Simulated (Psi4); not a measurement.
# CsF (SMILES [F][Cs]): r2SCAN/def2-TZVPP (core potential)

Aim: the vertical singlet–triplet gap of CsF at r2SCAN/def2-TZVPP (core potential), from 2 runs. The job is set up through a Python script.

The calculation is run with Psi4 1.11.

### 1 The molecule

The species is CsF (2 atoms), meant as a singlet with charge 0. As SMILES, `[F][Cs]`. The bond length is the measured one.

Bond lengths: F1–Cs2 2.345 Å.

### 2 Energy and gradient at r2SCAN/def2-TZVPP (core potential)

Input file job.py:

```python
import psi4

psi4.set_memory('1600 MB')
psi4.set_num_threads(1)
psi4.set_output_file('psi4.out', False)

m = psi4.geometry("""
0 1
F
Cs 1 2.345351
symmetry c1
no_reorient
no_com
""")

psi4.set_options({
    'reference': 'rks',
    'puream': True,
    'e_convergence': 1e-09,
    'd_convergence': 1e-08,
    'scf_type': 'pk',
    'dft_radial_points': 99,
    'dft_spherical_points': 590,
})

E, wfn = psi4.gradient("r2scan/def2-TZVPP", molecule=m, return_wfn=True)
psi4.oeprop(wfn, "MAYER_INDICES", "MULLIKEN_CHARGES", "WIBERG_LOWDIN_INDICES")
print('gradient / Eh bohr^-1')
print(E.np.round(6))
print(f'energy = {wfn.energy():.10f} Eh')
```

Run with:

```sh
$ python job.py
```

psi4.out:

```text
[...]
    !!!  WARNING: ECP capability is in beta. Please check occupations closely.  !!!
[...]
  Running in c1 symmetry.
[...]
  Nuclear repulsion =   18.275880268782792
[...]
  Multiplicity = 1
[...]
  Nalpha       = 9
  Nbeta        = 9
[...]
    Number of basis functions: 67
[...]
   @RKS iter   1:  -119.88923596618189   -5.27167e-01   1.02771e-02 DIIS/ADIIS
[...]
   @RKS iter  10:  -120.06687437362933   -7.59002e-11   5.25389e-09 DIIS
[...]
    Orbital Energies [Eh]
    ---------------------
    Doubly Occupied:
       1A    -24.276039     2A     -0.991467     3A     -0.908388
       4A     -0.481569     5A     -0.481569     6A     -0.467707
       7A     -0.193622     8A     -0.193622     9A     -0.184785
[...]
  @RKS Final Energy:  -120.06687437362933
   => Energetics <=
    Nuclear Repulsion Energy =             18.2758802687827924
    One-Electron Energy =                -211.4392723353006431
    Two-Electron Energy =                  86.8387066055788210
    DFT Exchange-Correlation Energy =     -13.7421889126903150
    Empirical Dispersion Energy =           0.0000000000000000
    VV10 Nonlocal Energy =                  0.0000000000000000
    Total Energy =                       -120.0668743736293322
[...]
 Multipole Moments:
 ------------------------------------------------------------------------------------
     Multipole            Electronic (a.u.)      Nuclear  (a.u.)        Total (a.u.)
 ------------------------------------------------------------------------------------
 L = 1.  Multiply by 2.5417464519 to convert [e a0] to [Debye]
 Dipole X            :          0.0000000            0.0000000            0.0000000
 Dipole Y            :         -0.0000000            0.0000000           -0.0000000
 Dipole Z            :         32.8710607          -29.9110066            2.9600542
 Magnitude           :                                                    2.9600542
[...]
  -Total Gradient:
     Atom            X                  Y                   Z
    ------   -----------------  -----------------  -----------------
       1       -0.000000000155     0.000000000003     0.003244769254
       2        0.000000000154    -0.000000000003    -0.003250701678
[...]
  Mulliken Charges: (a.u.)
   Center  Symbol    Alpha    Beta     Spin     Total
       1     F     4.86232  4.86232  0.00000 -0.72465
       2    CS     4.13768  4.13768  0.00000  0.72465
   Total alpha =  9.00000, Total beta =  9.00000, Total charge = -0.00000
  Mayer Bond Indices:
[...]
```

Standard output:

```text
gradient / Eh bohr^-1
[[-0.        0.        0.003245]
 [ 0.       -0.       -0.003251]]
energy = -120.0668743736 Eh
```

Run time: 9 s. Hardware: 1 thread of Intel Xeon 6975P-C (Granite Rapids), shared host; peak memory 0.7 GiB.

### 3 The triplet: a single-point energy at U-r2SCAN/def2-TZVPP (core potential)

Input file csf.xyz:

```xyz
2
CsF
F      0.000000     0.000000     0.000000
Cs     0.000000     0.000000     2.345351
```

Input file csf.py:

```python
import psi4

psi4.set_memory('1600 MB')
psi4.set_num_threads(1)
psi4.set_output_file('output.dat', False)

with open('csf.xyz') as f:
    atoms = ''.join(f.readlines()[2:])
m = psi4.geometry('0 3\n' + atoms + 'symmetry c1')

options = {'basis': 'def2-TZVPP', 'reference': 'uks', 'puream': True, 'e_convergence': 1e-09, 'd_convergence': 1e-08, 'scf_type': 'pk', 'dft_radial_points': 99, 'dft_spherical_points': 590, 'maxiter': 100}
psi4.set_options(options)

energy_value, wavefunction = psi4.energy("r2scan", molecule=m, return_wfn=True)
psi4.oeprop(wavefunction, "QUADRUPOLE", "LOWDIN_CHARGES", "MAYER_INDICES", title="R2SCAN")
print(f'total energy {energy_value:.8f} hartree = {energy_value * 27.211386:.5f} eV')
```

Run with:

```sh
$ python csf.py
```

output.dat:

```text
[...]
    !!!  WARNING: ECP capability is in beta. Please check occupations closely.  !!!
[...]
  Running in c1 symmetry.
[...]
  Nuclear repulsion =   18.275880268782796
[...]
  Multiplicity = 3
[...]
  Nalpha       = 10
  Nbeta        = 8
[...]
    Number of basis functions: 67
[...]
   @UKS iter   1:  -119.84157999656783   -4.79559e-01   3.18916e-03 ADIIS/DIIS
[...]
   @UKS iter  11:  -119.86339016045028   -1.37845e-12   2.60849e-09 DIIS
[...]
   @S^2 Observed:                2.003245692E+00
[...]
    Orbital Energies [Eh]
    ---------------------
    Alpha Occupied:
       1A    -24.617712     2A     -1.233094     3A     -1.047502
       4A     -0.606763     5A     -0.535793     6A     -0.535793
       7A     -0.478737     8A     -0.461893     9A     -0.461893
      10A     -0.083953
    Alpha Virtual:
      11A     -0.029758    12A     -0.029758    13A     -0.023738
      14A     -0.017341    15A     -0.017339    16A     -0.003837
      17A     -0.003837    18A      0.013626    19A      0.019569
      20A      0.043194    21A      0.043203    22A      0.048914
      23A      0.048914    24A      0.068411    25A      0.248651
[...]
  @UKS Final Energy:  -119.86339016045028
   => Energetics <=
    Nuclear Repulsion Energy =             18.2758802687827959
    One-Electron Energy =                -208.2226610896447028
    Two-Electron Energy =                  83.5904620481627489
    DFT Exchange-Correlation Energy =     -13.5070713877511235
    Empirical Dispersion Energy =           0.0000000000000000
    VV10 Nonlocal Energy =                  0.0000000000000000
    Total Energy =                       -119.8633901604502796
[...]
 Multipole Moments:
 ------------------------------------------------------------------------------------
     Multipole            Electronic (a.u.)      Nuclear  (a.u.)        Total (a.u.)
 ------------------------------------------------------------------------------------
 L = 1.  Multiply by 2.5417464519 to convert [e a0] to [Debye]
 Dipole X            :          0.0000000            0.0000000            0.0000000
 Dipole Y            :          0.0000000            0.0000000            0.0000000
 Dipole Z            :         29.6032130          -29.9110066           -0.3077936
 Magnitude           :                                                    0.3077936
 L = 2.  Multiply by 1.3450342976 to convert [e a0^2] to [Debye ang]
 Quadrupole XX       :        -29.5215868            0.0000000          -29.5215868
 Quadrupole XY       :         -0.0000000            0.0000000           -0.0000000
[...]
```

Standard output:

```text
total energy -119.86339016 hartree = -3261.64898 eV
```

It took 10 s on 1 thread of Intel Xeon 6975P-C (Granite Rapids), shared host; peak memory 0.7 GiB.

### 4 What came out

At r2SCAN/def2-TZVPP (core potential):

| quantity | value |
| --- | --- |
| singlet: total energy | -120.06687 Eh |
| singlet: dipole moment | 7.52 D |
| singlet: HOMO energy | -5.03 eV |
| singlet: LUMO energy | -0.64 eV |
| singlet: HOMO–LUMO gap | 4.39 eV |
| singlet: largest force on an atom | 0.167 eV/Å |
| triplet: total energy | -119.86339 Eh |
| triplet: dipole moment | 0.78 D |
| triplet: HOMO energy (highest over α and β) | -2.28 eV |
| triplet: ⟨S²⟩ | 2.003 |
| vertical energy of the triplet above the singlet | 5.537 eV |

**Reading.** At this shape the triplet lies 5.54 eV (128 kcal/mol) above the singlet.
